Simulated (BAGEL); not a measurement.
# HF/STO-3G (density fitting with qzvpp-jkfit) run of GeN2H4 (SMILES [NH2][Ge][NH2])

Aim: the vertical electron affinity of GeN2H4 at HF/STO-3G (density fitting with qzvpp-jkfit), from 2 runs. 

The results are computed with BAGEL 1.2.2.

3 further runs of the same task are left out: 2 that didn't finish, 1 set aside as unsound or not needed.

## (1) The molecule

GeN2H4 has 7 atoms, charge 0, and is taken as a singlet. SMILES: `[NH2][Ge][NH2]`. The shape comes from GFN2-xTB, which is rough for such elements, and wasn't checked as a minimum. This is one conformer, not always the lowest.

Bond lengths: Ge1–N2 1.818 Å, Ge1–N5 1.818 Å, N2–H3 1.007 Å, N2–H4 1.008 Å, N5–H6 1.007 Å, N5–H7 1.009 Å. Angles: N2–Ge1–N5 95.7°, Ge1–N2–H3 123.3°, Ge1–N2–H4 127.0°, Ge1–N5–H6 123.2°, Ge1–N5–H7 127.1°, H3–N2–H4 109.7°, H6–N5–H7 109.7°.

## (2) The energy at HF/STO-3G (density fitting with qzvpp-jkfit)

job.json reads:

```json
{ "bagel" : [

{
  "title" : "molecule",
  "basis" : "sto-3g",
  "df_basis" : "qzvpp-jkfit",
  "angstrom" : true,
  "geometry" : [
    { "atom" : "Ge", "xyz" : [       0.011100,       0.902150,      -0.880780 ] },
    { "atom" : "N", "xyz" : [       1.347820,       0.013360,      -0.027710 ] },
    { "atom" : "H", "xyz" : [       2.324540,       0.176600,      -0.209190 ] },
    { "atom" : "H", "xyz" : [       1.247570,      -0.703560,       0.674230 ] },
    { "atom" : "N", "xyz" : [      -1.346530,       0.044530,      -0.028580 ] },
    { "atom" : "H", "xyz" : [      -2.318960,       0.243090,      -0.200210 ] },
    { "atom" : "H", "xyz" : [      -1.265540,      -0.676170,       0.672240 ] }
  ]
},

{ "title" : "hf", "charge" : 0 },

{ "title" : "print", "file" : "orbitals.molden", "orbitals" : true }

]}
```

Command:

```console
$ BAGEL_NUM_THREADS=1 BAGEL job.json > job.out
```

Log:

```text
* using 1 threads per process

  ===============================================================
  ===============================================================

  *** Geometry ***

  { "atom" : "Ge", "xyz" : [      0.020976,      1.704816,     -1.664433 ] },
  { "atom" : "N", "xyz" : [      2.547011,      0.025247,     -0.052364 ] },
  { "atom" : "H", "xyz" : [      4.392744,      0.333726,     -0.395312 ] },
  { "atom" : "H", "xyz" : [      2.357566,     -1.329536,      1.274110 ] },
  { "atom" : "N", "xyz" : [     -2.544573,      0.084150,     -0.054008 ] },
  { "atom" : "H", "xyz" : [     -4.382199,      0.459374,     -0.378342 ] },
  { "atom" : "H", "xyz" : [     -2.391524,     -1.277776,      1.270349 ] },

  Number of auxiliary basis functions:      492

  Since a DF basis is specified, we compute 2- and 3-index integrals:
    o Being stored without compression. Storage requirement is 0.004 GB

  Number of basis functions:       32
  Number of electrons      :       50

    * METHOD: MOLECULE                             0.18

  *** RHF ***

  === Nuclear Repulsion ===
   187.3692713403

      * DIIS with orbital gradients will be used.

  === RHF iteration (sto-3g) ===
      0      -2161.53249042          0.01030798           0.03
      1      -2161.56720781          0.00337594           0.03
      2      -2161.57109779          0.00068317           0.03
      3      -2161.57146040          0.00018227           0.03
      4      -2161.57149076          0.00003174           0.03
      5      -2161.57149155          0.00000475           0.03
      6      -2161.57149157          0.00000132           0.03
      7      -2161.57149157          0.00000034           0.03
      8      -2161.57149157          0.00000013           0.03
      9      -2161.57149157          0.00000003           0.03
     10      -2161.57149157          0.00000001           0.03
    * SCF iteration converged.

    * Permanent dipole moment:
           (    0.003104,     0.263933,    -0.257102) a.u.

    * METHOD: HF                                   0.41

    * METHOD: PRINT                                0.00

  ===============================================================
```

It took 0.77 s on 1 thread of Arm Neoverse V2, shared host; peak memory 0.083 GiB.

## (3) The doublet anion at the same level

hf.json reads:

```json
{ "bagel": [

{
  "title": "molecule",
  "basis": "sto-3g",
  "df_basis": "qzvpp-jkfit",
  "angstrom": true,
  "geometry": [
    { "atom": "Ge", "xyz": [       0.011100,       0.902150,      -0.880780 ] },
    { "atom": "N", "xyz": [       1.347820,       0.013360,      -0.027710 ] },
    { "atom": "H", "xyz": [       2.324540,       0.176600,      -0.209190 ] },
    { "atom": "H", "xyz": [       1.247570,      -0.703560,       0.674230 ] },
    { "atom": "N", "xyz": [      -1.346530,       0.044530,      -0.028580 ] },
    { "atom": "H", "xyz": [      -2.318960,       0.243090,      -0.200210 ] },
    { "atom": "H", "xyz": [      -1.265540,      -0.676170,       0.672240 ] }
  ]
},

{
  "title": "uhf",
  "charge": -1,
  "nopen": 1
},

{
  "title": "print",
  "file": "orbitals.molden",
  "orbitals": true
}

]}
```

Command:

```console
$ BAGEL_NUM_THREADS=1 BAGEL hf.json > hf.out
```

Log:

```text
* using 1 threads per process

  ===============================================================
  ===============================================================

  *** Geometry ***

  { "atom" : "Ge", "xyz" : [      0.020976,      1.704816,     -1.664433 ] },
  { "atom" : "N", "xyz" : [      2.547011,      0.025247,     -0.052364 ] },
  { "atom" : "H", "xyz" : [      4.392744,      0.333726,     -0.395312 ] },
  { "atom" : "H", "xyz" : [      2.357566,     -1.329536,      1.274110 ] },
  { "atom" : "N", "xyz" : [     -2.544573,      0.084150,     -0.054008 ] },
  { "atom" : "H", "xyz" : [     -4.382199,      0.459374,     -0.378342 ] },
  { "atom" : "H", "xyz" : [     -2.391524,     -1.277776,      1.270349 ] },

  Number of auxiliary basis functions:      492

  Since a DF basis is specified, we compute 2- and 3-index integrals:
    o Being stored without compression. Storage requirement is 0.004 GB

  Number of basis functions:       32
  Number of electrons      :       50

    * METHOD: MOLECULE                             0.18

  *** Open-shell HF ***

  === Nuclear Repulsion ===
   187.3692713403

      * DIIS with orbital gradients will be used.

  === UHF iteration (sto-3g) ===
      0      -2161.25678435          0.02938981           0.06
      1      -2161.33366818          0.00569109           0.06
      2      -2161.33817768          0.00171389           0.06
      3      -2161.33862966          0.00057539           0.06
      4      -2161.33874327          0.00013571           0.06
      5      -2161.33875060          0.00001665           0.06
      6      -2161.33875091          0.00000565           0.06
      7      -2161.33875096          0.00000193           0.06
      8      -2161.33875097          0.00000039           0.06
      9      -2161.33875097          0.00000009           0.06
     10      -2161.33875097          0.00000002           0.06
     11      -2161.33875097          0.00000001           0.06
    * SCF iteration converged.

    * S^2 (UHF) is 0.7535

    * Permanent dipole moment:
           (    0.003270,     0.304238,    -0.296545) a.u.

    * METHOD: UHF                                  0.80

    * METHOD: PRINT                                0.00

  ===============================================================
```

Wall time 1.1 s (1 thread of Arm Neoverse V2, shared host); peak memory 0.083 GiB.

## (4) What came out

At HF/STO-3G (density fitting with qzvpp-jkfit):

| quantity | value |
| --- | --- |
| singlet GeN2H4: total energy | -2161.57149 Eh |
| singlet GeN2H4: dipole moment | 0.94 D |
| singlet GeN2H4: HOMO energy | -6.45 eV |
| singlet GeN2H4: LUMO energy | 6.84 eV |
| singlet GeN2H4: HOMO–LUMO gap | 13.29 eV |
| doublet anion: total energy | -2161.33875 Eh |
| doublet anion: ⟨S²⟩ | 0.753 |
| vertical electron affinity (to the doublet anion) | -6.333 eV |

What this shows: The anion lies 6.33 eV (146 kcal/mol) above the neutral: the electron isn't bound at this level, and such a value depends on the basis. Without diffuse functions anions come out too high. Hartree–Fock misses the correlation that binds many anions. In a minimal basis such a difference can be off by several eV, whatever the method.
